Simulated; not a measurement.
# LaTiO3 (Pm-3m): melt, quench and glass, part 3 of 4

What does a liquid and a glass of the formula of LaTiO3 (Pm-3m) look like? Random packing, a short run at 3300 K, a quench and a relaxation.

DFT PBE, scalar-relativistic, plane waves, PAW. Earlier steps stand in the parts before.

## 13. Relaxing the quenched cell, volume free

Input file input.yaml:

```yaml
crystal:
  lattice:
    - [6.0927346374, 0.0, 0.0]
    - [0.0, 6.0927346374, 0.0]
    - [0.0, 0.0, 6.0927346374]
  atoms:
    - { symbol: La, position: [0.3166734934, 0.6090460821, 0.86965516] }
    - { symbol: La, position: [0.3016381187, 0.1002050508, 0.8567229602] }
    - { symbol: La, position: [0.8058479202, 0.057696531, 0.9041263919] }
    - { symbol: O, position: [0.768208632, 0.5759500093, 0.4043465514] }
    - { symbol: O, position: [0.0836337607, 0.8625148493, 0.6087274845] }
    - { symbol: O, position: [0.0529221477, 0.3432764062, 0.8199020741] }
    - { symbol: O, position: [0.0850181071, 0.8277268883, 0.1220035552] }
    - { symbol: O, position: [0.8575943772, 0.1499015735, 0.3308594409] }
    - { symbol: O, position: [0.4120001761, 0.2652361933, 0.213628656] }
    - { symbol: O, position: [0.5621691401, 0.3560061938, 0.7217089676] }
    - { symbol: O, position: [0.54527132, 0.9554526544, 0.5572427902] }
    - { symbol: O, position: [0.5463992183, 0.8343287958, 0.1199576037] }
    - { symbol: Ti, position: [0.8699470067, 0.8424060628, 0.3778448941] }
    - { symbol: Ti, position: [0.3257140596, 0.9070843852, 0.3303355671] }
    - { symbol: Ti, position: [0.6274024244, 0.3154362639, 0.4200736065] }
basis:
  ecutwfc: 420
kpoints:
  mp_grid: { grid: [1, 1, 1] }
hamiltonian:
  xc: pbe
scf:
  occupations: { method: gaussian, width: 0.05 }
output:
  forces: true
  stress: true
  eigenvalues: true
relax:
  adjacent_minimum: "off"
  f_tol: 0.05
  max_steps: 45
  cell: { stress_tol: 0.3, fix: [shape] }
```

On the command line:

```sh
dft run input.yaml --threads 8 --pin off --max-ram 14336MiB --backend cpu --events-out ev --progress --plain --runs-dir out
```

What it wrote, shortened:

```text
Warning: RAYON_NUM_THREADS=8 ignored (pool sized by the plan → 8); use --threads N
[...]
Pseudopotentials: kind: paw
Pseudopotential: La, paw, valence charge 11, recommended cutoff 420 eV (normal), La.paw
Pseudopotential: O, paw, valence charge 6, recommended cutoff 420 eV (normal), O.paw
Pseudopotential: Ti, paw, valence charge 12, recommended cutoff 420 eV (normal), Ti.paw
Functional definition: PBE
[...]
Crystal: 15 atoms, lattice volume = 226.171 Å³
[...]
relax step   7: F+E_penalty+E_count = -31377.04046365 eV  Δ(F+E_penalty+E_count) = -9.832e-2 eV  max|allowed force component| = 3.950e-1 eV/Å  Δτ_max = 0.0996 Å  P = -0.549 GPa  Ω = 238.097 Å³  energy of the carried Pulay correction = -3.612e-2 eV  fix = [alpha, beta, gamma, b/a, c/a]  [...]
relax step   8: F+E_penalty+E_count = -31377.08143610 eV  Δ(F+E_penalty+E_count) = -4.097e-2 eV  max|allowed force component| = 1.720e-1 eV/Å  Δτ_max = 0.1000 Å  P = -0.304 GPa  Ω = 238.789 Å³  energy of the carried Pulay correction = -3.816e-2 eV  fix = [alpha, beta, gamma, b/a, c/a]  [...]
```

## 14. The log goes on: the quenched cell relaxed, volume free

Output, continued:

```text
relax step   9: F+E_penalty+E_count = -31377.09402079 eV  Δ(F+E_penalty+E_count) = -1.258e-2 eV  max|allowed force component| = 1.451e-1 eV/Å  Δτ_max = 0.0504 Å  P = +0.063 GPa  Ω = 237.859 Å³  energy of the carried Pulay correction = -3.542e-2 eV  fix = [alpha, beta, gamma, b/a, c/a]  reactions: b/a +6.523, c/a -5.409 GPa; alpha +0.057, beta +0.640, gamma +2.497 GPa/rad  (15 SCF iters, dr2 threshold 1.50e-6 eV, accepted)
relax step  10: F+E_penalty+E_count = -31377.09576682 eV  Δ(F+E_penalty+E_count) = -1.746e-3 eV  max|allowed force component| = 1.662e-1 eV/Å  Δτ_max = 0.0313 Å  P = +0.075 GPa  Ω = 237.792 Å³  energy of the carried Pulay correction = -3.522e-2 eV  fix = [alpha, beta, gamma, b/a, c/a]  reactions: b/a +6.380, c/a -5.299 GPa; alpha +0.064, beta +0.539, gamma +2.413 GPa/rad  (14 SCF iters, dr2 threshold 1.32e-6 eV, accepted)
relax step  11: F+E_penalty+E_count = -31377.08957158 eV  Δ(F+E_penalty+E_count) = +6.195e-3 eV  max|allowed force component| = 2.205e-1 eV/Å  Δτ_max = 0.0974 Å  P = -0.697 GPa  Ω = 239.743 Å³  energy of the carried Pulay correction = -4.096e-2 eV  fix = [alpha, beta, gamma, b/a, c/a]  (18 SCF iters, dr2 threshold 1.50e-6 eV, rejected (line search))
relax step  12: F+E_penalty+E_count = -31377.10504218 eV  Δ(F+E_penalty+E_count) = -9.275e-3 eV  max|allowed force component| = 8.849e-2 eV/Å  Δτ_max = 0.0478 Å  P = +0.037 GPa  Ω = 238.021 Å³  energy of the carried Pulay correction = -3.590e-2 eV  fix = [alpha, beta, gamma, b/a, c/a]  reactions: b/a +6.426, c/a -5.140 GPa; alpha +0.080, beta +0.567, gamma +2.368 GPa/rad  (21 SCF iters, accepted)
relax step  13: F+E_penalty+E_count = -31377.10891276 eV  Δ(F+E_penalty+E_count) = -3.871e-3 eV  max|allowed force component| = 9.856e-2 eV/Å  Δτ_max = 0.0783 Å  P = -0.112 GPa  Ω = 238.199 Å³  energy of the carried Pulay correction = -3.642e-2 eV  fix = [alpha, beta, gamma, b/a, c/a]  reactions: b/a +6.047, c/a -4.829 GPa; alpha -0.035, beta +0.569, gamma +2.198 GPa/rad  (17 SCF iters, dr2 threshold 4.89e-7 eV, accepted)
relax step  14: F+E_penalty+E_count = -31377.12595483 eV  Δ(F+E_penalty+E_count) = -1.704e-2 eV  max|allowed force component| = 1.812e-1 eV/Å  Δτ_max = 0.1474 Å  P = -0.157 GPa  Ω = 238.194 Å³  energy of the carried Pulay correction = -3.641e-2 eV  fix = [alpha, beta, gamma, b/a, c/a]  reactions: b/a +5.643, c/a -4.321 GPa; alpha -0.158, beta +0.453, gamma +1.938 GPa/rad  (20 SCF iters, dr2 threshold 6.07e-7 eV, accepted)
relax step  15: F+E_penalty+E_count = -31377.18512731 eV  Δ(F+E_penalty+E_count) = -5.917e-2 eV  max|allowed force component| = 2.931e-1 eV/Å  Δτ_max = 0.1956 Å  P = -0.095 GPa  Ω = 238.102 Å³  energy of the carried Pulay correction = -3.613e-2 eV  fix = [alpha, beta, gamma, b/a, c/a]  reactions: b/a +5.189, c/a -3.591 GPa; alpha -0.112, beta +0.174, gamma +1.608 GPa/rad  (20 SCF iters, dr2 threshold 1.50e-6 eV, accepted)
relax step  16: F+E_penalty+E_count = -31377.25363846 eV  Δ(F+E_penalty+E_count) = -6.851e-2 eV  max|allowed force component| = 4.140e-1 eV/Å  Δτ_max = 0.1901 Å  P = +0.399 GPa  Ω = 237.623 Å³  energy of the carried Pulay correction = -3.472e-2 eV  fix = [alpha, beta, gamma, b/a, c/a]  reactions: b/a +4.832, c/a -2.871 GPa; alpha +0.207, beta -0.254, gamma +1.428 GPa/rad  (17 SCF iters, dr2 threshold 1.50e-6 eV, accepted)
relax step  17: F+E_penalty+E_count = -31377.34789284 eV  Δ(F+E_penalty+E_count) = -9.425e-2 eV  max|allowed force component| = 8.260e-1 eV/Å  Δτ_max = 0.1948 Å  P = +1.289 GPa  Ω = 237.830 Å³  energy of the carried Pulay correction = -3.533e-2 eV  fix = [alpha, beta, gamma, b/a, c/a]  reactions: b/a +4.254, c/a -2.354 GPa; alpha +0.283, beta -0.657, gamma +1.612 GPa/rad  (23 SCF iters, dr2 threshold 1.50e-6 eV, accepted)
relax step  18: F+E_penalty+E_count = -31377.37724136 eV  Δ(F+E_penalty+E_count) = -2.935e-2 eV  max|allowed force component| = 8.971e-1 eV/Å  Δτ_max = 0.1831 Å  P = +0.935 GPa  Ω = 239.135 Å³  energy of the carried Pulay correction = -3.918e-2 eV  fix = [alpha, beta, gamma, b/a, c/a]  reactions: b/a +3.646, c/a -2.688 GPa; alpha -0.310, beta -0.308, gamma +2.089 GPa/rad  (17 SCF iters, dr2 threshold 1.50e-6 eV, accepted)
relax step  19: F+E_penalty+E_count = -31377.60280146 eV  Δ(F+E_penalty+E_count) = -2.256e-1 eV  max|allowed force component| = 4.605e-1 eV/Å  Δτ_max = 0.2000 Å  P = -0.190 GPa  Ω = 239.460 Å³  energy of the carried Pulay correction = -4.013e-2 eV  fix = [alpha, beta, gamma, b/a, c/a]  reactions: b/a +2.779, c/a -1.773 GPa; alpha +1.147, beta -0.789, gamma +1.844 GPa/rad  (19 SCF iters, dr2 threshold 1.50e-6 eV, accepted)
relax step  20: F+E_penalty+E_count = -31377.63513847 eV  Δ(F+E_penalty+E_count) = -3.234e-2 eV  max|allowed force component| = 3.201e-1 eV/Å  Δτ_max = 0.0983 Å  P = -0.098 GPa  Ω = 240.731 Å³  energy of the carried Pulay correction = -4.385e-2 eV  fix = [alpha, beta, gamma, b/a, c/a]  reactions: b/a +2.824, c/a -1.685 GPa; alpha +1.732, beta -0.749, gamma +1.423 GPa/rad  (16 SCF iters, dr2 threshold 1.50e-6 eV, accepted)
relax step  21: F+E_penalty+E_count = -31377.63124536 eV  Δ(F+E_penalty+E_count) = +3.893e-3 eV  max|allowed force component| = 4.848e-1 eV/Å  Δτ_max = 0.0990 Å  P = -0.044 GPa  Ω = 240.734 Å³  energy of the carried Pulay correction = -4.386e-2 eV  fix = [alpha, beta, gamma, b/a, c/a]  (16 SCF iters, dr2 threshold 1.50e-6 eV, rejected (line search))
relax step  22: F+E_penalty+E_count = -31377.66272817 eV  Δ(F+E_penalty+E_count) = -2.759e-2 eV  max|allowed force component| = 1.542e-1 eV/Å  Δτ_max = 0.0495 Å  P = -0.084 GPa  Ω = 240.490 Å³  energy of the carried Pulay correction = -4.315e-2 eV  fix = [alpha, beta, gamma, b/a, c/a]  reactions: b/a +2.925, c/a -1.709 GPa; alpha +1.519, beta -0.986, gamma +1.545 GPa/rad  (25 SCF iters, accepted)
relax step  23: F+E_penalty+E_count = -31377.66562499 eV  Δ(F+E_penalty+E_count) = -2.897e-3 eV  max|allowed force component| = 2.201e-1 eV/Å  Δτ_max = 0.0537 Å  P = +0.028 GPa  Ω = 240.804 Å³  energy of the carried Pulay correction = -4.406e-2 eV  fix = [alpha, beta, gamma, b/a, c/a]  reactions: b/a +3.112, c/a -1.658 GPa; alpha +1.497, beta -1.000, gamma +1.589 GPa/rad  (15 SCF iters, dr2 threshold 1.49e-6 eV, accepted)
relax step  24: F+E_penalty+E_count = -31377.67317113 eV  Δ(F+E_penalty+E_count) = -7.546e-3 eV  max|allowed force component| = 1.025e-1 eV/Å  Δτ_max = 0.0402 Å  P = -0.009 GPa  Ω = 240.641 Å³  energy of the carried Pulay correction = -4.359e-2 eV  fix = [alpha, beta, gamma, b/a, c/a]  reactions: b/a +2.884, c/a -1.557 GPa; alpha +1.440, beta -1.089, gamma +1.589 GPa/rad  (12 SCF iters, dr2 threshold 1.50e-6 eV, accepted)
relax step  25: F+E_penalty+E_count = -31377.67422911 eV  Δ(F+E_penalty+E_count) = -1.058e-3 eV  max|allowed force component| = 4.368e-2 eV/Å  Δτ_max = 0.0082 Å  P = +0.004 GPa  Ω = 240.582 Å³  energy of the carried Pulay correction = -4.342e-2 eV  fix = [alpha, beta, gamma, b/a, c/a]  reactions: b/a +2.964, c/a -1.653 GPa; alpha +1.444, beta -1.110, gamma +1.573 GPa/rad  (12 SCF iters, dr2 threshold 6.57e-7 eV, accepted)
relax step  26: F+E_penalty+E_count = -31377.74665334 eV  Δ(F+E_penalty+E_count) = -7.242e-2 eV  max|allowed force component| = 4.394e-2 eV/Å  Δτ_max = 0.0000 Å  P = +0.447 GPa  Ω = 240.582 Å³  fix = [alpha, beta, gamma, b/a, c/a]  reactions: b/a +2.981, c/a -1.658 GPa; alpha +1.447, beta -1.108, gamma +1.574 GPa/rad  stress off target by 4.47e-1 GPa on what of the cell is left free  SCF on the basis re-selected at this cell (its energy is not comparable with the rows above)  (12 SCF iters)
relax step  27: F+E_penalty+E_count = -31377.74499448 eV  Δ(F+E_penalty+E_count) = +1.659e-3 eV  max|allowed force component| = 1.265e-1 eV/Å  Δτ_max = 0.0285 Å  P = +0.015 GPa  Ω = 241.802 Å³  energy of the carried Pulay correction = -3.144e-3 eV  fix = [alpha, beta, gamma, b/a, c/a]  reactions: b/a +3.012, c/a -1.660 GPa; alpha +1.338, beta -1.134, gamma +1.608 GPa/rad  (14 SCF iters, dr2 threshold 5.00e-7 eV, accepted)
relax step  28: F+E_penalty+E_count = -31377.74547506 eV  Δ(F+E_penalty+E_count) = -4.806e-4 eV  max|allowed force component| = 5.583e-2 eV/Å  Δτ_max = 0.0081 Å  P = -0.064 GPa  Ω = 242.001 Å³  energy of the carried Pulay correction = -3.667e-3 eV  fix = [alpha, beta, gamma, b/a, c/a]  reactions: b/a +3.022, c/a -1.636 GPa; alpha +1.323, beta -1.135, gamma +1.598 GPa/rad  (11 SCF iters, dr2 threshold 1.00e-6 eV, accepted)
relax step  29: F+E_penalty+E_count = -31377.74590948 eV  Δ(F+E_penalty+E_count) = -4.344e-4 eV  max|allowed force component| = 1.860e-2 eV/Å  Δτ_max = 0.0045 Å  P = -0.007 GPa  Ω = 241.898 Å³  energy of the carried Pulay correction = -3.396e-3 eV  fix = [alpha, beta, gamma, b/a, c/a]  reactions: b/a +3.051, c/a -1.646 GPa; alpha +1.367, beta -1.124, gamma +1.608 GPa/rad  (13 SCF iters, dr2 threshold 1.95e-7 eV, accepted)
iter 1 solved again at ethr=1.08e-6 eV; its pass at ethr=3.10e-3 eV (dr2=1.32e-3 eV) is discarded
SCF iter   1: F=—  HF=-31377.745566 eV  |F-HF|=—  |Δ(HF+E_count)|=         —  Δρ=6.11e-5  dr2=3.75e-7  ethr=1.08e-6  ⟨swp⟩=5.0  Hψ=519  notcnv=0
eigensolver tolerance schedule: the retry pair's looser diagonalisation over-reported the residual by 3524.28 of it (diagonalisation noise at an unbounded share of the residual, at the tolerance the schedule requests for it); recorded, not acted on — ethr = c·dr2/N_el stays at c = 1.0e-1
preconditioner: auto → LDOS  [insulator: Δε(μ)=0.539 eV  Ē_g=11.045 eV  σ=0.050 eV  W_gap=0.50  n_scr=56 (ndim 8)  ℏωp=23.0 eV  f_vac=0.137  D(μ)=22.57/eV (n_scr^D=256)  ε∞_Penn≈5.3  β→1.0]
SCF iter   2: F=—  HF=-31377.745909 eV  |F-HF|=—  |Δ(HF+E_count)|=   3.44e-4  Δρ=1.07e-5  dr2=2.65e-7  ethr=3.05e-10  ⟨swp⟩=4.0  Hψ=202  notcnv=0
SCF iter   3: F=—  HF=-31377.745909 eV  |F-HF|=—  |Δ(HF+E_count)|=   6.38e-7  Δρ=5.67e-6  dr2=8.33e-8  ethr=2.16e-10  ⟨swp⟩=2.0  Hψ=106  notcnv=0
SCF iter   4: F=—  HF=-31377.745909 eV  |F-HF|=—  |Δ(HF+E_count)|=   5.78e-7  Δρ=3.37e-6  dr2=4.38e-8  ethr=6.77e-11  ⟨swp⟩=2.0  Hψ=103  notcnv=0
SCF iter   5: F=—  HF=-31377.745909 eV  |F-HF|=—  |Δ(HF+E_count)|=   2.50e-8  Δρ=2.91e-6  dr2=3.80e-8  ethr=3.56e-11  ⟨swp⟩=1.0  Hψ=77  notcnv=0
SCF iter   6: F=—  HF=-31377.745909 eV  |F-HF|=—  |Δ(HF+E_count)|=   8.78e-9  Δρ=2.24e-6  dr2=2.22e-8  ethr=3.09e-11  ⟨swp⟩=2.0  Hψ=78  notcnv=0
SCF iter   7: F=—  HF=-31377.745909 eV  |F-HF|=—  |Δ(HF+E_count)|=  3.27e-10  Δρ=1.95e-6  dr2=1.48e-8  ethr=1.81e-11  ⟨swp⟩=2.0  Hψ=99  notcnv=0
SCF iter   8: F=-31377.745909 eV  HF=-31377.745909 eV  |F-HF|=3.18e-9  |Δ(HF+E_count)|=   1.32e-9  Δρ=9.73e-7  dr2=4.41e-9  ethr=4.39e-12  ⟨swp⟩=10.0  Hψ=377  notcnv=0
SCF 30 converged in 8 iterations: F = -31377.745909 eV  dr2 = 4.41e-9
relax step  30: F+E_penalty+E_count = -31377.74590935 eV  Δ(F+E_penalty+E_count) = +1.285e-7 eV  max|allowed force component| = 1.856e-2 eV/Å  Δτ_max = 0.0000 Å  P = +0.001 GPa  Ω = 241.898 Å³  fix = [alpha, beta, gamma, b/a, c/a]  reactions: b/a +3.051, c/a -1.646 GPa; alpha +1.367, beta -1.123, gamma +1.607 GPa/rad  stress off target by 1.21e-3 GPa on what of the cell is left free  SCF on the basis re-selected at this cell (its energy is not comparable with the rows above)  (8 SCF iters)
basis re-selected at this cell: Δ(F+E_penalty+E_count) = +1.285e-7 eV, ΔP = +0.008 GPa vs the last step (what re-selecting the basis moved, of the pressure what is left beyond the Pulay correction that the steps carried, after the strain that the cell walked since its last selection, with what the two solves' SCF thresholds leave and, on support functions, any second-order correction that the steps lacked; it is no measure of the basis error at this ecutwfc). This SCF's stress stands 1.21e-3 GPa from its target on what of the cell is left free (relax.cell.stress_tol is 3.00e-1 GPa) and its largest allowed force component is 1.86e-2 eV/Å (relax.f_tol is 5.00e-2 eV/Å): within both
SCF converged after 8 iterations
Free energy (F): -31377.745909 eV
Harris-Foulkes:  -31377.745909 eV  (|F-HF|=3.18e-9)
Internal energy: -31377.717700 eV  (E = F + TS)
E sigma→0 (E₀):  -31377.731805 eV
Entropy (-TS):   -0.028209 eV (-1.881 meV/atom)
Fermi energy:    10.152804 eV
--- Per-component energies (eV) ---
  E_band       = -830.883539
  E_kinetic    = 2977.819819
  E_local      = -9504.846022  (includes V_loc(G=0)·N_el)
  E_nonlocal   = 736.611275
  E_hartree    = 3821.845803
  E_xc         = -1381.649167
  E_vxc        = -1665.179313  (∫ρ·V_xc dr)
  E_paw        = -20811.635099  (= ΣΔE_a)
  E_vpaw       = -1019.002298  (= ΣTr[D̂ρ^β])
  E_aug_tail   = 0.022158  (compensation charges beyond the density's cutoff)
  E_ewald      = -7215.886467
  E_smearing   = -0.028209  (= −TS)
  E_closure    = 0.000000  (closes the sum)
  Σ components = -31377.745909   (vs F -31377.745909, Δ=0.00e0)
--- Forces (eV/Å), atoms counted from 1 ---
  atom   1  La    -0.00794507    -0.01568352    -0.00901279
  atom   2  La    -0.00334803     0.01855710     0.00356970
  atom   3  La     0.00152851     0.00371673    -0.00824251
  atom   4  O     -0.00135674     0.00361615     0.00167038
  atom   5  O     -0.00095932     0.00248870     0.00119548
  atom   6  O      0.00082722     0.00378793     0.00154031
  atom   7  O      0.00686765    -0.00179424     0.00178894
  atom   8  O     -0.00558490     0.00056976    -0.00375575
  atom   9  O      0.00836096     0.00283841     0.00918113
  atom  10  O      0.00340580    -0.00666071     0.00156297
  atom  11  O     -0.00285235     0.00074481     0.00998504
  atom  12  O     -0.00279164     0.00389334     0.00430671
  atom  13  Ti     0.01183081     0.00406543    -0.00434943
  atom  14  Ti     0.00005873    -0.00765709    -0.00914144
  atom  15  Ti    -0.00805197    -0.01250579    -0.00028098
  max |Σ_I F_I| component: 2.30e-5 eV/Å
--- Stress (GPa, compression-positive) ---
       -1.403866      -1.607495       1.123409
       -1.607495       3.052200      -1.366808
        1.123409      -1.366808      -1.644695
  P = ⅓ Tr σ = 0.0012 GPa (0.012 kbar)
--- Band table (eV) ---
  k-point 0: bands = ["-48.3372", "-48.1645", "-47.9800", "-24.8621", "-24.6608", "-24.6199", "-24.5302", "-24.4206", "-24.3686", "-24.3570", "-24.3419", "-24.2444", "-23.0291", "-22.7523", "-22.1399", "-10.3349", "-10.1892", "-9.9509", "-9.7142", "-9.3796", "-9.0826", "-8.7951", "-8.6737", "-8.3055", "-6.9045", "-6.7110", "-6.4948", "-6.2871", "-6.0578", "-5.8251", "-5.2058", "-4.9235", "-4.6782", "3.4587", "3.5486", "3.6814", "3.9187", "3.9526", "4.1250", "4.3716", "4.3998", "4.5667", "4.7629", "4.8946", "4.9605", "5.0465", "5.2408", "5.3211", "5.4867", "5.5985", "5.6802", "5.9248", "6.0697", "6.1154", "6.3492", "6.4322", "6.4624", "6.6858", "6.7214", "7.0132", "9.0152", "10.1528", "10.6915", "10.8428", "10.9324", "11.0467", "11.0871", "11.3036", "11.5699", "11.6846", "11.7782", "11.8635", "11.9548", "11.9706", "11.9982", "12.0359", "12.0730"]
--- Relaxed structure (28 steps of the walk, 25 accepted, 2 SCFs on fresh bases) ---
  F+E_penalty+E_count = -31377.74590935 eV   max|allowed force component| = 1.856e-2 eV/Å   (the final SCF, on the basis selected at the relaxed cell)
  cell:  # Å, volume = 241.8983 Å³
    - [6.230806485142877, 3.7636029495301416e-113, 1.9675883486184772e-112]
    - [3.7636029495301416e-113, 6.230806485142877, -8.494434177231104e-112]
    - [1.9675883486184772e-112, -8.494434177231104e-112, 6.230806485142877]
  atoms:
    - { symbol: La, position: [0.30583275328995185, 0.5145856518010217, 1.0430398244879917] }
    - { symbol: La, position: [0.3240399927377882, 0.022643559095883684, 0.8053998946419041] }
    - { symbol: La, position: [0.8292557287502946, 0.016110101751654792, 0.8264061212111686] }
    - { symbol: O, position: [0.7562891056258542, 0.5967565631072335, 0.3910294440128468] }
    - { symbol: O, position: [0.08605269305262057, 0.9116380303342158, 0.5323538946214611] }
    - { symbol: O, position: [0.0883398295940712, 0.2995354275286979, 0.8798248879575125] }
    - { symbol: O, position: [0.0941098934125321, 0.8445325201232661, 0.09731913785763048] }
    - { symbol: O, position: [0.8195950440900521, 0.17741863573400024, 0.29495779678762274] }
    - { symbol: O, position: [0.36523581699667373, 0.26921404353125944, 0.3132864569287406] }
    - { symbol: O, position: [0.5697197219408968, 0.3336795923181525, 0.7592765871879755] }
    - { symbol: O, position: [0.5701019627407384, 0.9468901712088955, 0.5314699623809972] }
    - { symbol: O, position: [0.5560352903475877, 0.8720723591895684, 0.08973517340759005] }
    - { symbol: Ti, position: [0.8324850863942048, 0.8830587447637445, 0.31343220356872603] }
    - { symbol: Ti, position: [0.3267436606749729, 0.9685705469577288, 0.3189235955854094] }
    - { symbol: Ti, position: [0.6366033225517612, 0.3455619922546785, 0.46068072276242505] }
```

It took 37 s on 8 threads of Arm Neoverse V2, shared host; peak memory 0.44 GiB.

Step by step, one in 2:

| step | energy from step 1 (eV/cell) | largest force component (eV/Å) | pressure (GPa) | volume (Å³) |
| --- | --- | --- | --- | --- |
| 1 | 0.0000 | 1.8125 | 5.75 | 226.17 |
| 3 | -0.7863 | 0.8730 | -0.98 | 238.67 |
| 5 | -1.1717 | 1.0944 | 1.26 | 236.37 |
| 7 | -1.2700 | 0.3950 | -0.55 | 238.10 |
| 9 | -1.3236 | 0.1451 | 0.06 | 237.86 |
| 11x | -1.3192 | 0.2205 | -0.70 | 239.74 |
| 13 | -1.3385 | 0.0986 | -0.11 | 238.20 |
| 15 | -1.4147 | 0.2931 | -0.09 | 238.10 |
| 17 | -1.5775 | 0.8260 | 1.29 | 237.83 |
| 19 | -1.8324 | 0.4605 | -0.19 | 239.46 |
| 21x | -1.8608 | 0.4848 | -0.04 | 240.73 |
| 23 | -1.8952 | 0.2201 | 0.03 | 240.80 |
| 25 | -1.9038 | 0.0437 | 0.00 | 240.58 |
| 27 | -1.9746 | 0.1265 | 0.01 | 241.80 |
| 29 | -1.9755 | 0.0186 | -0.01 | 241.90 |
| 30 | -1.9755 | 0.0186 | 0.00 | 241.90 |

Step 1 is the start. Steps 26, 30 repeat the geometry before on a plane-wave basis chosen anew for that cell, so the energy can jump there without any move; the table keeps such jumps. 3 steps were tried and not accepted (6, 11, 21; marked x where the table lists them).

| input's cell | before | after | change |
| --- | --- | --- | --- |
| a (Å) | 6.093 | 6.231 | +2.3 % |
| b (Å) | 6.093 | 6.231 | +2.3 % |
| c (Å) | 6.093 | 6.231 | +2.3 % |
| volume (Å³/atom) | 15.08 | 16.13 | +7.0 % |

Largest move: La1, 1.23 Å, apart from the change of the cell.

[end of part 3 of 4]
